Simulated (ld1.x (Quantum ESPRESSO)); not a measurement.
# A TM potential for Cu, from input to tests

Do these settings give a usable potential? It is generated, then checked for transferability, scattering, ghosts and hardness.

Method: ld1.x (Quantum ESPRESSO) 7.5, PBEsol, scalar-relativistic.

### Step 1. The design

The settings as typed:

```
element                        : copper (Cu, Z = 29)
type                           : norm-conserving Troullier–Martins (Kleinman–Bylander form)
frozen core                    : [Ne]
valence charge                 : 19
reference configuration        : 3s2 3p6 3d10 4s1 4p0
partial waves                  : 3s (bound): rc 1.00 bohr; 3d (bound): rc 1.10 bohr; 3p (bound): rc 1.10 bohr
occupied shells without a wave : 4s
local potential                : the p channel
core correction                : Bessel-smoothed model core, default radius (core density twice the valence density)
```

The outer shells as boxes (Hund's rule for the drawing; the calculation is spin-unpolarised):

```
[Ne] core
3s [↑↓]
3p [↑↓][↑↓][↑↓]
3d [↑↓][↑↓][↑↓][↑↓][↑↓]
4s [↑ ]
4p [  ][  ][  ]
```

The nodes and maxima of the atom's own shells, from an earlier all-electron run, set the scale for the radii.

All-electron outer shells of the reference configuration (PBEsol, scalar-relativistic, ld1.x):

| shell | level (eV) | outermost node (bohr) | outermost maximum (bohr) |
| --- | --- | --- | --- |
| 2s | -1061.45 | 0.07 | 0.20 |
| 2p | -916.42 | – | 0.16 |
| 3s | -114.40 | 0.29 | 0.61 |
| 3p | -72.00 | 0.26 | 0.62 |
| 3d | -5.06 | – | 0.60 |
| 4s | -4.61 | 0.89 | 2.27 |
| 4p | -0.64 | 0.98 | 3.56 |

### Step 2. The generation run

Input file Cu.in:

```
 &input
   title='Cu', zed=29., rel=1, dft='PBESOL', iswitch=3,
   config='[Ar] 3d10 4s1 4p0',
   nld=3, rlderiv=1.20, eminld=-10.0, emaxld=5.0, deld=0.04
 /
 &inputp
   pseudotype=2, tm=.true., lloc=1,
   nlcc=.true., new_core_ps=.true.,
   file_pseudopw='Cu.UPF', file_wfcaegen='ae.wfc', file_wfcncgen='nc.wfc', file_beta='beta', file_chi='chi'
 /
3
3S  1  0   2.00   0.00  1.00  1.00  0.0
3D  3  2  10.00   0.00  1.10  1.10  0.0
3P  2  1   6.00   0.00  1.10  1.10  0.0
 &test
   configts(1)='3s2 3p6 3d10 4s1 4p0'
 /
```

Run with:

```console
$ ld1.x < Cu.in > Cu.out
```

The output, Cu.out (without the banner and most projector matrices):

```text
     Program LD1 v.7.5
     --------------------------- All-electron run ----------------------------

     Cu
     scalar relativistic calculation

     atomic number is 29.00
     dft =PBESOL   lsd =0 sic =0 latt =0  beta=0.20 tr2=1.0E-14
     Exchange-correlation= PBESOL
                           (   1   4  10   8   0   0   0)
     mesh =1199 r(mesh) = 100.25372 a.u. xmin = -7.00 dx = 0.01250
     1 Ry =  13.60569312 eV, c = 137.03599908

     n l     nl                  e(Ry)          e(Ha)          e(eV)
     1 0     1S 1( 2.00)      -649.9468      -324.9734     -8842.9766
     2 0     2S 1( 2.00)       -78.0149       -39.0075     -1061.4470
     2 1     2P 1( 6.00)       -67.3559       -33.6780      -916.4237
     3 0     3S 1( 2.00)        -8.4085        -4.2043      -114.4036
     3 1     3P 1( 6.00)        -5.2918        -2.6459       -71.9983
     3 2     3D 1(10.00)        -0.3718        -0.1859        -5.0588
     4 0     4S 1( 1.00)        -0.3387        -0.1693        -4.6077
     4 1     4P 1( 0.00)        -0.0467        -0.0234        -0.6357

     final scf error:  5.2E-16 reached in  26 iterations

     Etot =   -3306.982469 Ry,   -1653.491235 Ha,  -44993.788637 eV

     Ekin =    3355.815935 Ry,    1677.907968 Ha,   45658.201794 eV
     Encl =   -7965.901212 Ry,   -3982.950606 Ha, -108381.607342 eV
     Eh   =    1435.403959 Ry,     717.701980 Ha,   19529.665780 eV
     Exc  =    -132.301152 Ry,     -66.150576 Ha,   -1800.048868 eV

     normalization and overlap integrals

     s(1S/1S) =  1.000000  <r> =   0.0522  <r2> =    0.0037  r(max) =   0.0341
     s(2S/2S) =  1.000000  <r> =   0.2354  <r2> =    0.0654  r(max) =   0.1960
     s(2P/2P) =  1.000000  <r> =   0.2065  <r2> =    0.0523  r(max) =   0.1585
     s(3S/3S) =  1.000000  <r> =   0.7125  <r2> =    0.5874  r(max) =   0.6112
     s(3P/3P) =  1.000000  <r> =   0.7499  <r2> =    0.6661  r(max) =   0.6189
     s(3D/3D) =  1.000000  <r> =   1.0471  <r2> =    1.5726  r(max) =   0.6036
     s(4S/4S) =  1.000000  <r> =   2.9162  <r2> =   10.0616  r(max) =   2.2710
     s(4P/4P) =  1.000000  <r> =   5.1813  <r2> =   33.7497  r(max) =   3.5616

     ------------------------ End of All-electron run ------------------------

     --------------------- Generating NC pseudopotential ---------------------

      Generating local pot.: lloc=1, matching radius rcloc =   1.1000

      Computing core charge for nlcc:

       r > 0.33 : true rho core
      Core charge pseudized with two Bessel functions
      Integrated core pseudo-charge :   8.52

      Wfc   3S  rcut= 1.008  Using Troullier-Martins method

      Wfc   3D  rcut= 1.114  Using Troullier-Martins method

     ------------------- End of pseudopotential generation -------------------

     [... the all-electron block is printed once more ...]


     Computing logarithmic derivative in   1.19300
     Computing logarithmic derivative in   1.19300
     Computing the partial wave expansion
     R is outside the sphere for l=    0 j= 0.00
       no projector for channel:   1
     R is outside the sphere for l=    2 j= 0.00

     ---------------------- Testing the pseudopotential ----------------------

     Cu
     scalar relativistic calculation

     atomic number is 29.00   valence charge is 19.00
     dft =PBESOL   lsd =0 sic =0 latt =0  beta=0.20 tr2=1.0E-14
     mesh =1199 r(mesh) = 100.25372 xmin = -7.00 dx = 0.01250

     n l     nl             e AE (Ry)        e PS (Ry)    De AE-PS (Ry)
     1 0     3S   1( 2.00)       -8.40851       -8.40853        0.00002
     2 1     3P   1( 6.00)       -5.29178       -5.29180        0.00002
     3 2     3D   1(10.00)       -0.37181       -0.37182        0.00000
     2 0     4S   1( 1.00)       -0.33866       -0.35520        0.01654  !
     3 1     4P   1( 0.00)       -0.04672       -0.04738        0.00066

     eps = 4.5E-15  iter = 13

     Etot =   -3306.982469 Ry,   -1653.491235 Ha,  -44993.788637 eV
     Etotps =  -436.682252 Ry,    -218.341126 Ha,   -5941.364709 eV

     Ekin =     225.808864 Ry,     112.904432 Ha,    3072.286103 eV
     Encl =    -893.114087 Ry,    -446.557044 Ha,  -12151.436196 eV
     Ehrt =     350.160961 Ry,     175.080480 Ha,    4764.182573 eV
     Ecxc =     -85.229668 Ry,     -42.614834 Ha,   -1159.608709 eV
     (Ecc =     -44.535341 Ry,     -22.267670 Ha,    -605.934179 eV)
     Epseu=     -34.308321 Ry,     -17.154160 Ha,    -466.788481 eV

     ---------------------- End of pseudopotential test ----------------------
```

Run time: 2.9 s. Hardware: 1 thread, shared host. (Generation and the later configuration tests together.)

All-electron and pseudo partial waves u(r) = r·R(r), from the program's wave files:

```
r (bohr)    3s AE   3s PS   3d AE   3d PS
   0.055   0.1686  0.1345  0.0252  0.0043
   0.110  -0.4935  0.2688  0.1266  0.0333
   0.165  -0.7060  0.4027  0.2793  0.1045
   0.220  -0.5043  0.5360  0.4452  0.2237
   0.275  -0.1048  0.6677  0.5988  0.3828
   0.330   0.3282  0.7963  0.7272  0.5620
   0.385   0.7056  0.9189  0.8262  0.7364
   0.440   0.9914  1.0310  0.8967  0.8827
   0.495   1.1813  1.1264  0.9415  0.9862
   0.550   1.2858  1.1981  0.9648  1.0428
   0.605   1.3220  1.2401  0.9712  1.0577
   0.660   1.3070  1.2481  0.9646  1.0418
   0.715   1.2562  1.2223  0.9485  1.0070
   0.770   1.1824  1.1670  0.9257  0.9639
   0.825   1.0952  1.0901  0.8984  0.9194
   0.880   1.0017  1.0007  0.8682  0.8776
   0.935   0.9072  0.9071  0.8363  0.8394
   0.990   0.8149  0.8149  0.8037  0.8043
   1.045   0.7272  0.7272  0.7710  0.7710
   1.100   0.6455  0.6455  0.7386  0.7386
   1.155   0.5703  0.5703  0.7070  0.7070
   1.210   0.5020  0.5020  0.6763  0.6763
   1.265   0.4404  0.4404  0.6467  0.6467
   1.320   0.3853  0.3853  0.6182  0.6182
   1.375   0.3362  0.3362  0.5909  0.5909
   1.430   0.2928  0.2928  0.5648  0.5648
```

### Step 3. Testing the new file in other configurations

Input file Cu.test.in:

```
 &input
   title='Cu', zed=29., rel=1, dft='PBESOL', iswitch=2,
   config='[Ar] 3d10 4s1 4p0'
 /
 &test
   file_pseudo='Cu.UPF', nconf=8,
   configts(1)='3s2 3p6 3d10 4s1 4p0',
   configts(2)='3s2 3p6 3d10 4s0 4p0',
   configts(3)='3s2 3p6 3d9 4s0 4p0',
   configts(4)='3s2 3p6 3d8 4s0 4p0',
   configts(5)='3s2 3p6 3d10 4s0.5 4p0',
   configts(6)='3s2 3p5 3d10 4s1 4p0',
   configts(7)='3s2 3p6 3d9 4s2 4p0',
   configts(8)='3s2 3p6 3d9 4s1 4p1'
 /
```

Run with:

```console
$ ld1.x < Cu.test.in > Cu.test.out
```

Cu.test.out, the pseudopotential blocks:

```text
     ---------------------- Testing the pseudopotential ----------------------

     Cu
     scalar relativistic calculation

     atomic number is 29.00   valence charge is 19.00
     dft =PBESOL   lsd =0 sic =0 latt =0  beta=0.20 tr2=1.0E-14
     mesh =1199 r(mesh) = 100.25372 xmin = -7.00 dx = 0.01250

     n l     nl             e AE (Ry)        e PS (Ry)    De AE-PS (Ry)
     1 0     3S   1( 2.00)       -8.40851       -8.40853        0.00002
     2 1     3P   1( 6.00)       -5.29178       -5.29180        0.00002
     3 2     3D   1(10.00)       -0.37181       -0.37182        0.00000
     2 0     4S   1( 1.00)       -0.33866       -0.35520        0.01654  !
     3 1     4P   1( 0.00)       -0.04672       -0.04738        0.00066

     eps = 9.4E-15  iter = 12

     Etot =   -3306.982469 Ry,   -1653.491235 Ha,  -44993.788637 eV
     Etotps =  -436.682251 Ry,    -218.341125 Ha,   -5941.364698 eV

     Ekin =     225.808865 Ry,     112.904432 Ha,    3072.286117 eV
     Encl =    -893.114087 Ry,    -446.557044 Ha,  -12151.436197 eV
     Ehrt =     350.160960 Ry,     175.080480 Ha,    4764.182572 eV
     Ecxc =     -85.229668 Ry,     -42.614834 Ha,   -1159.608709 eV
     (Ecc =     -44.535341 Ry,     -22.267670 Ha,    -605.934179 eV)
     Epseu=     -34.308321 Ry,     -17.154160 Ha,    -466.788482 eV

     ---------------------- End of pseudopotential test ----------------------

     ---------------------- Testing the pseudopotential ----------------------

     Cu
     [...]
     n l     nl             e AE (Ry)        e PS (Ry)    De AE-PS (Ry)
     1 0     3S   1( 2.00)       -9.03905       -9.06613        0.02709  !
     2 1     3P   1( 6.00)       -5.92482       -5.95108        0.02626  !
     3 2     3D   1(10.00)       -1.00265       -1.02892        0.02627  !
     2 0     4S   1( 0.00)       -0.86543       -0.91847        0.05304  !
     3 1     4P   1( 0.00)       -0.46986       -0.50418        0.03432  !

     eps = 4.3E-16  iter = 12

     Etot =   -3306.386894 Ry,   -1653.193447 Ha,  -44985.685432 eV
     Etotps =  -436.052697 Ry,    -218.026348 Ha,   -5932.799179 eV
     dEtot_ae =       0.595575 Ry
     dEtot_ps =       0.629554 Ry,   Delta E=      -0.033980 Ry

     [...]
     ---------------------- End of pseudopotential test ----------------------

     ---------------------- Testing the pseudopotential ----------------------

     Cu
     [...]
     n l     nl             e AE (Ry)        e PS (Ry)    De AE-PS (Ry)
     1 0     3S   1( 2.00)      -10.28562      -10.31851        0.03289  !
     2 1     3P   1( 6.00)       -7.16131       -7.19344        0.03213  !
     3 2     3D   1( 9.00)       -2.17590       -2.20744        0.03154  !
     2 0     4S   1( 0.00)       -1.62772       -1.70740        0.07968  !
     3 1     4P   1( 0.00)       -1.11166       -1.16625        0.05459  !

     eps = 5.2E-15  iter = 11

     Etot =   -3304.820424 Ry,   -1652.410212 Ha,  -44964.372515 eV
     Etotps =  -434.456654 Ry,    -217.228327 Ha,   -5911.083904 eV
     dEtot_ae =       2.162045 Ry
     dEtot_ps =       2.225597 Ry,   Delta E=      -0.063552 Ry

     [...]
     ---------------------- End of pseudopotential test ----------------------

     ---------------------- Testing the pseudopotential ----------------------

     Cu
     [...]
     n l     nl             e AE (Ry)        e PS (Ry)    De AE-PS (Ry)
     1 0     3S   1( 2.00)      -11.78484      -11.82122        0.03639  !
     2 1     3P   1( 6.00)       -8.64464       -8.67976        0.03513  !
     3 2     3D   1( 8.00)       -3.59268       -3.62384        0.03116  !
     2 0     4S   1( 0.00)       -2.51736       -2.62408        0.10672  !
     3 1     4P   1( 0.00)       -1.89446       -1.96373        0.06928  !

     eps = 2.1E-15  iter = 11

     Etot =   -3301.954541 Ry,   -1650.977271 Ha,  -44925.380194 eV
     Etotps =  -431.558786 Ry,    -215.779393 Ha,   -5871.656404 eV
     dEtot_ae =       5.027928 Ry
     dEtot_ps =       5.123465 Ry,   Delta E=      -0.095537 Ry

     [...]
     ---------------------- End of pseudopotential test ----------------------

     ---------------------- Testing the pseudopotential ----------------------

     Cu
     [...]
     n l     nl             e AE (Ry)        e PS (Ry)    De AE-PS (Ry)
     1 0     3S   1( 2.00)       -8.70785       -8.72091        0.01306  !
     2 1     3P   1( 6.00)       -5.59233       -5.60504        0.01272  !
     3 2     3D   1(10.00)       -0.67206       -0.68469        0.01263  !
     2 0     4S   1( 0.50)       -0.59247       -0.62593        0.03347  !
     3 1     4P   1( 0.00)       -0.24447       -0.25952        0.01504  !

     eps = 3.1E-15  iter = 12

     Etot =   -3306.750637 Ry,   -1653.375319 Ha,  -44990.634404 eV
     Etotps =  -436.438023 Ry,    -218.219011 Ha,   -5938.041808 eV
     dEtot_ae =       0.231832 Ry
     dEtot_ps =       0.244228 Ry,   Delta E=      -0.012396 Ry

     [...]
     ---------------------- End of pseudopotential test ----------------------

     ---------------------- Testing the pseudopotential ----------------------

     Cu
     [...]
     n l     nl             e AE (Ry)        e PS (Ry)    De AE-PS (Ry)
     1 0     3S   1( 2.00)       -9.56910       -9.57496        0.00586  !
     2 1     3P   1( 5.00)       -6.44271       -6.44507        0.00236
     3 2     3D   1(10.00)       -1.44803       -1.45552        0.00749  !
     2 0     4S   1( 1.00)       -1.00562       -1.04622        0.04060  !
     3 1     4P   1( 0.00)       -0.56286       -0.57931        0.01645  !

     eps = 1.8E-15  iter = 13

     Etot =   -3301.146702 Ry,   -1650.573351 Ha,  -44914.388977 eV
     Etotps =  -430.842608 Ry,    -215.421304 Ha,   -5861.912303 eV
     dEtot_ae =       5.835767 Ry
     dEtot_ps =       5.839643 Ry,   Delta E=      -0.003876 Ry

     [...]
     ---------------------- End of pseudopotential test ----------------------

     ---------------------- Testing the pseudopotential ----------------------

     Cu
     [...]
     n l     nl             e AE (Ry)        e PS (Ry)    De AE-PS (Ry)
     1 0     3S   1( 2.00)       -8.79788       -8.78143       -0.01644  !
     2 1     3P   1( 6.00)       -5.67166       -5.65633       -0.01533  !
     3 2     3D   1( 9.00)       -0.70160       -0.68575       -0.01585  !
     2 0     4S   1( 2.00)       -0.42860       -0.43915        0.01056  !
     3 1     4P   1( 0.00)       -0.08340       -0.07723       -0.00617  !

     eps = 5.7E-15  iter = 19

     Etot =   -3306.836563 Ry,   -1653.418281 Ha,  -44991.803480 eV
     Etotps =  -436.557212 Ry,    -218.278606 Ha,   -5939.663462 eV
     dEtot_ae =       0.145906 Ry
     dEtot_ps =       0.125039 Ry,   Delta E=       0.020868 Ry

     [...]
     ---------------------- End of pseudopotential test ----------------------

     ---------------------- Testing the pseudopotential ----------------------

     Cu
     [...]
     n l     nl             e AE (Ry)        e PS (Ry)    De AE-PS (Ry)
     1 0     3S   1( 2.00)       -8.95251       -8.94691       -0.00560  !
     2 1     3P   1( 6.00)       -5.82674       -5.82163       -0.00511  !
     3 2     3D   1( 9.00)       -0.85280       -0.84679       -0.00601  !
     2 0     4S   1( 1.00)       -0.52567       -0.54408        0.01841  !
     3 1     4P   1( 1.00)       -0.15459       -0.14827       -0.00632  !

     eps = 5.9E-15  iter = 16

     Etot =   -3306.478047 Ry,   -1653.239023 Ha,  -44986.925620 eV
     Etotps =  -436.177599 Ry,    -218.088799 Ha,   -5934.498554 eV
     dEtot_ae =       0.504422 Ry
     dEtot_ps =       0.504652 Ry,   Delta E=      -0.000230 Ry

     [...]
     ---------------------- End of pseudopotential test ----------------------
```

Excitation and ionisation energies from 3s2 3p6 3d10 4s1 4p0, with the error of the potential.

| valence configuration | charge | ΔE all-electron (eV) | error AE − PS (meV) |
| --- | --- | --- | --- |
| 3s2 3p6 3d10 4s0 4p0 | +1 | 8.103 | -462 |
| 3s2 3p6 3d9 4s0 4p0 | +2 | 29.416 | -865 |
| 3s2 3p6 3d8 4s0 4p0 | +3 | 68.408 | -1300 |
| 3s2 3p6 3d10 4s0.5 4p0 | +0.5 | 3.154 | -169 |
| 3s2 3p5 3d10 4s1 4p0 | +1 | 79.400 | -53 |
| 3s2 3p6 3d9 4s2 4p0 | 0 | 1.985 | +284 |
| 3s2 3p6 3d9 4s1 4p1 | 0 | 6.863 | -3.1 |

### Step 4. Does it scatter like the atom?

Taken from the files of the generation run. The phase is arctan(r·u′/u) with u = r·R, unwrapped, with energies in Ry. A pole is an energy at which the radial function vanishes at the test radius. The pseudo phase is shifted by a multiple of π to meet the all-electron one at the reference energy. Levels narrower than the energy grid can be missing from the poles. The last column is the largest difference on the grid between −1 and +1 Ry.

| channel | radius (bohr) | reference (Ry) | poles AE | poles PS | window around the reference with phases within 0.05 rad (Ry) | largest difference near zero (rad) |
| --- | --- | --- | --- | --- | --- | --- |
| s | 1.19 | -8.41 | -6.77 | -6.79 | below 1.9 | 0.031 |
| p | 1.19 | -5.29 | -3.35 | -3.35 | the whole range | 0.005 |
| d | 1.19 | -0.37 | 2.03 | 2.06 | the whole range | 0.002 |

Phases (rad) along the scan:

| E (Ry) | s AE | s PS | p AE | p PS |
| --- | --- | --- | --- | --- |
| -10.00 | 0.517 | 0.509 | 1.177 | 1.176 |
| -9.52 | -0.063 | -0.071 | 1.146 | 1.145 |
| -9.04 | -0.749 | -0.751 | 1.105 | 1.104 |
| -8.56 | -1.147 | -1.148 | 1.050 | 1.048 |
| -8.08 | -1.347 | -1.347 | 0.970 | 0.967 |
| -7.60 | -1.460 | -1.461 | 0.844 | 0.842 |
| -7.12 | -1.532 | -1.534 | 0.629 | 0.626 |
| -6.64 | -1.583 | -1.585 | 0.233 | 0.229 |
| -6.16 | -1.621 | -1.624 | -0.376 | -0.379 |
| -5.68 | -1.652 | -1.655 | -0.898 | -0.898 |
| -5.20 | -1.677 | -1.681 | -1.193 | -1.192 |
| -4.72 | -1.699 | -1.703 | -1.357 | -1.357 |
| -4.24 | -1.718 | -1.723 | -1.458 | -1.458 |
| -3.76 | -1.736 | -1.742 | -1.527 | -1.527 |
| -3.28 | -1.753 | -1.760 | -1.577 | -1.578 |
| -2.80 | -1.769 | -1.777 | -1.616 | -1.617 |
| -2.32 | -1.785 | -1.795 | -1.647 | -1.649 |
| -1.84 | -1.801 | -1.812 | -1.674 | -1.676 |
| -1.36 | -1.817 | -1.831 | -1.698 | -1.700 |
| -0.88 | -1.833 | -1.850 | -1.720 | -1.722 |
| -0.40 | -1.850 | -1.870 | -1.740 | -1.743 |
| 0.08 | -1.869 | -1.892 | -1.759 | -1.762 |
| 0.56 | -1.888 | -1.917 | -1.777 | -1.782 |
| 1.04 | -1.909 | -1.944 | -1.796 | -1.801 |
| 1.52 | -1.932 | -1.975 | -1.815 | -1.821 |
| 2.00 | -1.958 | -2.011 | -1.834 | -1.841 |
| 2.48 | -1.987 | -2.053 | -1.855 | -1.863 |
| 2.96 | -2.019 | -2.103 | -1.877 | -1.886 |
| 3.44 | -2.057 | -2.163 | -1.900 | -1.912 |
| 3.92 | -2.100 | -2.239 | -1.926 | -1.940 |
| 4.40 | -2.151 | -2.335 | -1.954 | -1.972 |
| 4.88 | -2.212 | -2.458 | -1.987 | -2.008 |

### Step 5. Plane-wave convergence, by spherical Bessel functions

This step uses the generator's waves and projectors in a separate script. Basis: spherical Bessel functions vanishing at 20 bohr, q² up to the cutoff; potential fixed at the reference.

All-electron valence levels (Ry): 3s -8.4085, 4s -0.3387, 3d -0.3718, 3p -5.2918, 4p -0.0467. The lowest levels of each channel (Ry) by cutoff; the last column sums, over occupied levels, occupation times the distance from the level at 400 Ry. A positive value at high cutoff is not a bound level.

```
cutoff (Ry)     s #1     s #2     d #1     p #1     p #2    f #1  Σ f·Δε (mRy)
          8  -6.8318  -0.2271   0.0645  -1.1738   0.0089  0.1127       32352.9
         25  -8.2300  -0.3490   0.0643  -3.9556  -0.0254  0.1127       12742.0
         50  -8.3225  -0.3529   0.0640  -5.1359  -0.0436  0.1127        5467.5
        100  -8.4010  -0.3547  -0.1168  -5.2911  -0.0473  0.1127        2569.3
        180  -8.4081  -0.3552  -0.3706  -5.2917  -0.0473  0.1127          12.9
        200  -8.4083  -0.3552  -0.3715  -5.2918  -0.0473  0.1127           3.7
        400  -8.4085  -0.3552  -0.3718  -5.2918  -0.0473  0.1127           0.0
```

The sum stays within 10 mRy from 200 Ry and within 1 mRy only somewhere over 300 Ry. The sum leaves out empty levels, which can need more. Ghost test: no level below the all-electron spectrum of its channel (s, d, p, f tested).

### Step 6. What came out

```
                                                quantity                               value
               cutoffs for 10 and 1 mRy, occupied levels              200 Ry and over 300 Ry
                                            bound ghosts                          none found
                       largest miss of a reference level                        225 meV (4s)
                            largest test error (AE − PS)  -1300 meV, for 3s2 3p6 3d8 4s0 4p0
largest phase difference near zero energy, channels read                           0.031 rad
```

Already in the reference configuration the 4s level is off by 225 meV; it has no partial wave or projector of its own. The worst unpolarised test, 3s2 3p6 3d8 4s0 4p0, is off by 1300 meV on 68.4 eV; by total energies transferability rates as poor. That test lies far up in energy; among those under 40 eV, nearer to bonding, the largest error is 865 meV. The potential is very hard: the looser tolerance needs 200 Ry. The tighter tolerance needs over 300 Ry, and converged work needs a cutoff nearer that. The Bessel-basis test finds no level below the valence levels. Of the channels read, s scatters worst near zero energy, by up to 0.03 rad.
